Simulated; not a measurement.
# CH4AlCl5Sn: the cost of one run

Computed with an electronic-structure code, Gaussian basis. Level: PBE0-D4/def2-SVP.

23 further runs of the same task are left out: 1 that didn't finish, 22 set aside as unsound or not needed.

## (1) Starting geometry

The first end: 12 atoms, charge 0, spin multiplicity 1.

Atoms are counted from 1 here; the program's logs count them from 0.

Bond lengths: Al1–C2 1.931 Å, Al1–Cl3 2.093 Å, Al1–Cl4 2.094 Å, C2–H10 1.095 Å, C2–H11 1.093 Å, C2–H12 1.092 Å, Sn5–H6 1.708 Å, Sn5–Cl7 2.295 Å, Sn5–Cl8 2.292 Å, Sn5–Cl9 2.292 Å. Angles: C2–Al1–Cl3 121.6°, C2–Al1–Cl4 121.8°, Cl3–Al1–Cl4 116.6°, Al1–C2–H10 109.5°, Al1–C2–H11 111.7°, Al1–C2–H12 111.8°, H10–C2–H11 107.1°, H10–C2–H12 107.5°, H11–C2–H12 109.1°, H6–Sn5–Cl7 109.7°, H6–Sn5–Cl8 110.8°, H6–Sn5–Cl9 110.4°, Cl7–Sn5–Cl8 108.4°, Cl7–Sn5–Cl9 108.7°, Cl8–Sn5–Cl9 108.8°.

As a file:

```mol
CH4AlCl5Sn
  3D, bonds by distance, orders not assigned

 12 10  0  0  0  0  0  0  0  0999 V2000
   -0.7670   -1.5473    0.5317 Al  0  0
   -1.8503   -0.0335    0.0195 C   0  0
   -0.4123   -3.1373   -0.7831 Cl  0  0
    0.0189   -1.7365    2.4629 Cl  0  0
    1.8132    1.0047   -0.3789 Sn  0  0
    1.2647   -0.6057   -0.2290 H   0  0
    0.9301    1.9490   -2.2752 Cl  0  0
    1.1601    2.2590    1.4252 Cl  0  0
    4.0995    1.0586   -0.5264 Cl  0  0
   -2.9093   -0.2855    0.1357 H   0  0
   -1.6978    0.2359   -1.0287 H   0  0
   -1.6499    0.8385    0.6461 H   0  0
  1  2  8  0
  1  3  8  0
  1  4  8  0
  2 10  8  0
  2 11  8  0
  2 12  8  0
  5  6  8  0
  5  7  8  0
  5  8  8  0
  5  9  8  0
M  END
```

The second end:

```xyz
12

Al    0.1524   -2.2234    1.0213
C    -1.1027    0.5489   -0.3407
Cl    0.0454   -3.3078   -0.7519
Cl   -1.3401   -2.5046    2.4461
Sn    0.7475    1.5548   -0.5936
H     1.2880   -1.1761    1.2635
Cl    0.4862    3.4506   -1.8840
Cl    1.6555    2.2377    1.4128
Cl    2.3156    0.2407   -1.6574
H    -1.2613    0.3492    0.7199
H    -1.0897   -0.3692   -0.9304
H    -1.8971    1.1994   -0.7058
```

## (2) The band at PBE0-D4/def2-SVP

neb/in.yaml reads:

```yaml
crystal:
  periodic: [false, false, false]
  atoms:
    - {symbol: Al, position_ang: [-0.767000, -1.547254, 0.531702]}
    - {symbol: C, position_ang: [-1.850255, -0.033491, 0.019486]}
    - {symbol: Cl, position_ang: [-0.412333, -3.137274, -0.783051]}
    - {symbol: Cl, position_ang: [0.018879, -1.736452, 2.462943]}
    - {symbol: Sn, position_ang: [1.813161, 1.004695, -0.378893]}
    - {symbol: H, position_ang: [1.264683, -0.605715, -0.229030]}
    - {symbol: Cl, position_ang: [0.930129, 1.949024, -2.275208]}
    - {symbol: Cl, position_ang: [1.160104, 2.258971, 1.425250]}
    - {symbol: Cl, position_ang: [4.099534, 1.058636, -0.526392]}
    - {symbol: H, position_ang: [-2.909286, -0.285456, 0.135662]}
    - {symbol: H, position_ang: [-1.697847, 0.235935, -1.028671]}
    - {symbol: H, position_ang: [-1.649869, 0.838481, 0.646102]}
basis:
  gaussian: {orbitals: def2-SVP}
hamiltonian: {xc: pbe0, dispersion: d4}
neb:
  images: 5
  climbing: true
  max_iterations: 40
  initial_path: idpp
  final_atoms:
    - {symbol: Al, position_ang: [0.152438, -2.223442, 1.021305]}
    - {symbol: C, position_ang: [-1.102744, 0.548938, -0.340715]}
    - {symbol: Cl, position_ang: [0.045441, -3.307758, -0.751870]}
    - {symbol: Cl, position_ang: [-1.340145, -2.504632, 2.446094]}
    - {symbol: Sn, position_ang: [0.747527, 1.554798, -0.593604]}
    - {symbol: H, position_ang: [1.288029, -1.176147, 1.263495]}
    - {symbol: Cl, position_ang: [0.486246, 3.450592, -1.884012]}
    - {symbol: Cl, position_ang: [1.655518, 2.237677, 1.412839]}
    - {symbol: Cl, position_ang: [2.315619, 0.240681, -1.657410]}
    - {symbol: H, position_ang: [-1.261265, 0.349211, 0.719946]}
    - {symbol: H, position_ang: [-1.089682, -0.369177, -0.930390]}
    - {symbol: H, position_ang: [-1.897082, 1.199360, -0.705780]}
```

The run is started by

```console
> dft run in.yaml --threads 4 --pin off --events-out ev --progress --plain --max-ram 66560MiB --backend cuda --devices 0, --max-vram 37GiB
```

**Question.** How long does this run take on 1 × a share of an NVIDIA H100 with 4 threads of AMD EPYC 7R13, shared host?

About 2.5 min.
